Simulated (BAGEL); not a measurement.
# Cl3In (SMILES [Cl][In]([Cl])[Cl]), step by step

Wanted: energy and gradient (B3LYP/x2c-SV(P)all), then energy and gradient (B3LYP/x2c-SVPall), then energy and forces (B3LYP/x2c-TZVPall) of Cl3In. 

The calculation is run with BAGEL 1.2.2.

### 1 Starting point

The species is Cl3In (4 atoms), typed as a singlet with charge 0. As SMILES, `[Cl][In]([Cl])[Cl]`. The shape is that of a PBE0-D4/def2-TZVP optimisation.

Bond lengths: Cl1–In2 2.293 Å, In2–Cl3 2.293 Å, In2–Cl4 2.293 Å. Angles: Cl1–In2–Cl3 120.0°, Cl1–In2–Cl4 120.0°, Cl3–In2–Cl4 120.0°.

### 2 Energy and gradient at B3LYP/x2c-SV(P)all (DKH2, density fitting with AutoAux, property dipole) (run 1)

The input, input.json:

```json
{ "bagel": [

{
  "title": "molecule",
  "basis": "x2c-sv_p_all.json",
  "df_basis": "x2c-sv_p_all-autoaux.json",
  "angstrom": "true",
  "dkh": "true",
  "geometry": [
    { "atom": "Cl", "xyz": [   -0.202900,    0.521500,    2.213600 ] },
    { "atom": "In", "xyz": [    0.014400,   -0.014800,   -0.005300 ] },
    { "atom": "Cl", "xyz": [    1.015900,   -1.985200,   -0.615300 ] },
    { "atom": "Cl", "xyz": [   -0.772000,    1.418300,   -1.613200 ] }
  ]
},
{
  "title": "force",
  "method": [
    { "title": "ks", "xc_func": "b3lyp" }
  ]
}

]}
```

The basis set x2c-SV(P)all is read from a file made from the Basis Set Exchange's data (not shown).

The run is started by

```sh
BAGEL_NUM_THREADS=1 BAGEL input.json > input.out
```

The log of the run:

```text
* using 1 threads per process

  ===============================================================
  ===============================================================

  *** Geometry ***

  { "atom" : "Cl", "xyz" : [     -0.383425,      0.985492,      4.183098 ] },
  { "atom" : "In", "xyz" : [      0.027212,     -0.027968,     -0.010016 ] },
  { "atom" : "Cl", "xyz" : [      1.919773,     -3.751484,     -1.162748 ] },
  { "atom" : "Cl", "xyz" : [     -1.458869,      2.680199,     -3.048506 ] },

  Number of auxiliary basis functions:      831

  Since a DF basis is specified, we compute 2- and 3-index integrals:
    o Being stored without compression. Storage requirement is 0.054 GB

  Number of basis functions:       90
  Number of electrons      :      100

    * METHOD: MOLECULE                             1.05

  The gradients will be computed analytically.

  *** Kohn-Sham DFT ***

    * Removing 6552 points whose weight is below 1.00e-10
    * Grid points: 53072

  === Nuclear Repulsion ===
   692.2389144107

       - DIIS with orbital gradients will be used.

  === KS iteration (b3lyp / x2c-sv_p_all.json) ===
      0      -7237.92182270          0.12906521           0.76
      1      -7208.98762788          0.14094013           0.77
      2      -7232.94132897          0.07286988           0.73
      3      -7259.23254778          0.05749300           0.72
      4      -7259.26473963          0.06698876           0.75
      5      -7261.18364851          0.04770876           0.73
      6      -7262.17911659          0.03411403           0.75
      7      -7263.42903390          0.00639379           0.73
      8      -7263.44890211          0.00344183           0.77
      9      -7263.46152427          0.00128338           0.76
     10      -7263.46372254          0.00016568           0.71
     11      -7263.46376400          0.00001863           0.74
     12      -7263.46376441          0.00000407           0.72
     13      -7263.46376443          0.00000055           0.72
     14      -7263.46376443          0.00000014           0.75
     15      -7263.46376443          0.00000007           0.72
     16      -7263.46376443          0.00000003           0.71
     17      -7263.46376443          0.00000000           0.72
    * SCF iteration converged.

    * Permanent dipole moment:
           (   -0.001195,    -0.000468,     0.000882) a.u.

  * Nuclear energy gradient

    o Atom   0
        x          0.0010703264
        y         -0.0026701378
        z         -0.0110250688
    o Atom   1
        x          0.0000232744
        y         -0.0000053778
        z         -0.0000575624
    o Atom   2
        x         -0.0050069616
        y          0.0098221322
        z          0.0030511574
    o Atom   3
        x          0.0039143789
        y         -0.0071533059
        z          0.0080289661
  * Gradient computed with                             10.68

    * METHOD: FORCE                               24.52

  ===============================================================
```

It took 26 s on 1 thread of Intel Xeon Platinum 8259CL at 2.50GHz (Skylake/Cascade Lake), shared host; peak memory 0.9 GiB.

### 3 Energy and gradient at B3LYP/x2c-SVPall (DKH2, density fitting with AutoAux, property dipole) (run 2)

The input, dft.json:

```json
{ "bagel" : [

{
  "title" : "molecule",
  "basis" : "x2c-svpall.json",
  "df_basis" : "x2c-svpall-autoaux.json",
  "angstrom" : true,
  "dkh" : true,
  "geometry" : [
    { "atom" : "Cl", "xyz" : [   -0.202900,    0.521500,    2.213600 ] },
    { "atom" : "In", "xyz" : [    0.014400,   -0.014800,   -0.005300 ] },
    { "atom" : "Cl", "xyz" : [    1.015900,   -1.985200,   -0.615300 ] },
    { "atom" : "Cl", "xyz" : [   -0.772000,    1.418300,   -1.613200 ] }
  ]
},
{
  "title" : "force",
  "method" : [
    { "title" : "ks", "xc_func" : "b3lyp" }
  ]
}

]}
```

The basis set x2c-SVPall is read from a file made from the Basis Set Exchange's data (not shown).

The run is started by

```sh
BAGEL_NUM_THREADS=1 BAGEL dft.json > dft.out
```

The log of the run:

```text
* using 1 threads per process

  ===============================================================
  ===============================================================

  *** Geometry ***

  { "atom" : "Cl", "xyz" : [     -0.383425,      0.985492,      4.183098 ] },
  { "atom" : "In", "xyz" : [      0.027212,     -0.027968,     -0.010016 ] },
  { "atom" : "Cl", "xyz" : [      1.919773,     -3.751484,     -1.162748 ] },
  { "atom" : "Cl", "xyz" : [     -1.458869,      2.680199,     -3.048506 ] },

  Number of auxiliary basis functions:      831

  Since a DF basis is specified, we compute 2- and 3-index integrals:
    o Being stored without compression. Storage requirement is 0.054 GB

  Number of basis functions:       90
  Number of electrons      :      100

    * METHOD: MOLECULE                             0.91

  The gradients will be computed analytically.

  *** Kohn-Sham DFT ***

    * Removing 6552 points whose weight is below 1.00e-10
    * Grid points: 53072

  === Nuclear Repulsion ===
   692.2389144107

       - DIIS with orbital gradients will be used.

  === KS iteration (b3lyp / x2c-svpall.json) ===
      0      -7237.92182270          0.12906521           0.81
      1      -7208.98762788          0.14094013           0.75
      2      -7232.94132897          0.07286988           0.74
      3      -7259.23254778          0.05749300           0.77
      4      -7259.26473963          0.06698876           0.72
      5      -7261.18364851          0.04770876           0.75
      6      -7262.17911659          0.03411403           0.75
      7      -7263.42903390          0.00639379           0.71
      8      -7263.44890211          0.00344183           0.74
      9      -7263.46152427          0.00128338           0.72
     10      -7263.46372254          0.00016568           0.74
     11      -7263.46376400          0.00001863           0.75
     12      -7263.46376441          0.00000407           0.72
     13      -7263.46376443          0.00000055           0.80
     14      -7263.46376443          0.00000014           0.76
     15      -7263.46376443          0.00000007           0.77
     16      -7263.46376443          0.00000003           0.74
     17      -7263.46376443          0.00000000           0.76
    * SCF iteration converged.

    * Permanent dipole moment:
           (   -0.001195,    -0.000468,     0.000882) a.u.

  * Nuclear energy gradient

    o Atom   0
        x          0.0010703264
        y         -0.0026701378
        z         -0.0110250688
    o Atom   1
        x          0.0000232744
        y         -0.0000053778
        z         -0.0000575624
    o Atom   2
        x         -0.0050069616
        y          0.0098221322
        z          0.0030511574
    o Atom   3
        x          0.0039143789
        y         -0.0071533059
        z          0.0080289661
  * Gradient computed with                             10.49

    * METHOD: FORCE                               24.56

  ===============================================================
```

Run time: 26 s. Hardware: 1 thread of Intel Xeon Platinum 8259CL at 2.50GHz (Skylake/Cascade Lake), shared host; peak memory 0.9 GiB.

### 4 Energy and gradient at B3LYP/x2c-TZVPall (DKH2, density fitting with AutoAux, property dipole) (run 3)

The input, input.json:

```json
{ "bagel" : [

{
  "title" : "molecule",
  "basis" : "x2c-tzvpall.json",
  "df_basis" : "x2c-tzvpall-autoaux.json",
  "angstrom" : true,
  "dkh" : true,
  "geometry" : [
    { "atom" : "Cl", "xyz" : [   -0.202900,    0.521500,    2.213600 ] },
    { "atom" : "In", "xyz" : [    0.014400,   -0.014800,   -0.005300 ] },
    { "atom" : "Cl", "xyz" : [    1.015900,   -1.985200,   -0.615300 ] },
    { "atom" : "Cl", "xyz" : [   -0.772000,    1.418300,   -1.613200 ] }
  ]
},
{
  "title" : "force",
  "method" : [
    { "title" : "ks", "xc_func" : "b3lyp" }
  ]
}

]}
```

The basis set x2c-TZVPall is read from a file made from the Basis Set Exchange's data (not shown).

The run is started by

```sh
BAGEL_NUM_THREADS=1 BAGEL input.json > input.out
```

The log of the run:

```text
* using 1 threads per process

  ===============================================================
  ===============================================================

  *** Geometry ***

  { "atom" : "Cl", "xyz" : [     -0.383425,      0.985492,      4.183098 ] },
  { "atom" : "In", "xyz" : [      0.027212,     -0.027968,     -0.010016 ] },
  { "atom" : "Cl", "xyz" : [      1.919773,     -3.751484,     -1.162748 ] },
  { "atom" : "Cl", "xyz" : [     -1.458869,      2.680199,     -3.048506 ] },

  Number of auxiliary basis functions:     1195

  Since a DF basis is specified, we compute 2- and 3-index integrals:
    o Being stored without compression. Storage requirement is 0.280 GB

  Number of basis functions:      171
  Number of electrons      :      100

    * METHOD: MOLECULE                             3.59

  The gradients will be computed analytically.

  *** Kohn-Sham DFT ***

    * Removing 6552 points whose weight is below 1.00e-10
    * Grid points: 53072

  === Nuclear Repulsion ===
   692.2389144107

       - DIIS with orbital gradients will be used.

  === KS iteration (b3lyp / x2c-tzvpall.json) ===
      0      -7024.29100294          0.25817433           2.24
      1      -6577.60765797          0.25844526           2.11
      2      -6755.87500366          0.18402853           2.21
      3      -7057.72532372          0.17486158           2.05
      4      -7211.85509359          0.11747689           2.06
      5      -7145.04382744          0.12723942           2.17
      6      -7214.08246763          0.10695252           2.14
      7      -7166.33197839          0.14439483           2.09
      8      -7247.26963009          0.06153665           2.05
      9      -7251.90526924          0.06501841           2.03
     10      -7263.63794892          0.02134948           2.07
     11      -7263.29995221          0.02474974           2.10
     12      -7264.29591173          0.01134158           2.09
     13      -7264.42975588          0.00831099           2.06
     14      -7264.57073699          0.00303566           2.03
     15      -7264.58868899          0.00084120           2.03
     16      -7264.59013672          0.00014365           2.07
     17      -7264.59018030          0.00004326           2.07
     18      -7264.59018352          0.00001837           2.08
     19      -7264.59018417          0.00000334           2.05
     20      -7264.59018419          0.00000142           2.04
     21      -7264.59018419          0.00000070           2.11
     22      -7264.59018419          0.00000023           2.09
     23      -7264.59018419          0.00000005           2.08
     24      -7264.59018420          0.00000003           2.07
     25      -7264.59018420          0.00000001           2.20
    * SCF iteration converged.

    * Permanent dipole moment:
           (   -0.001190,    -0.000455,     0.000867) a.u.

  * Nuclear energy gradient

    o Atom   0
        x          0.0007637376
        y         -0.0019142255
        z         -0.0078914957
    o Atom   1
        x          0.0000331969
        y         -0.0000088521
        z         -0.0000368775
    o Atom   2
        x         -0.0035879406
        y          0.0070400367
        z          0.0021895328
    o Atom   3
        x          0.0028001766
        y         -0.0051273759
        z          0.0057568697
  * Gradient computed with                             30.68

    * METHOD: FORCE                               86.49

  ===============================================================
```

It took 91 s on 1 thread of Intel Xeon Platinum 8259CL at 2.50GHz (Skylake/Cascade Lake), shared host; peak memory 1.7 GiB.

### 5 Results

| quantity | value |
| --- | --- |
| run 1, B3LYP/x2c-SV(P)all: total energy | -7263.46376 Eh |
| run 1, B3LYP/x2c-SV(P)all: dipole moment | 0.00 D |
| run 1, B3LYP/x2c-SV(P)all: largest force on an atom | 0.588 eV/Å |
| run 2, B3LYP/x2c-SVPall: total energy | -7263.46376 Eh |
| run 2, B3LYP/x2c-SVPall: dipole moment | 0.00 D |
| run 2, B3LYP/x2c-SVPall: largest force on an atom | 0.588 eV/Å |
| run 3, B3LYP/x2c-TZVPall: total energy | -7264.59018 Eh |
| run 3, B3LYP/x2c-TZVPall: dipole moment | 0.00 D |
| run 3, B3LYP/x2c-TZVPall: largest force on an atom | 0.422 eV/Å |

In words: The largest force (run 1, B3LYP/x2c-SV(P)all) is 0.59 eV/Å: the shape isn't a stationary point for this species at this level. The largest force (run 3, B3LYP/x2c-TZVPall) is 0.42 eV/Å: the shape isn't a stationary point for this species at this level. The largest force (run 2, B3LYP/x2c-SVPall) is 0.59 eV/Å: the shape isn't a stationary point for this species at this level.
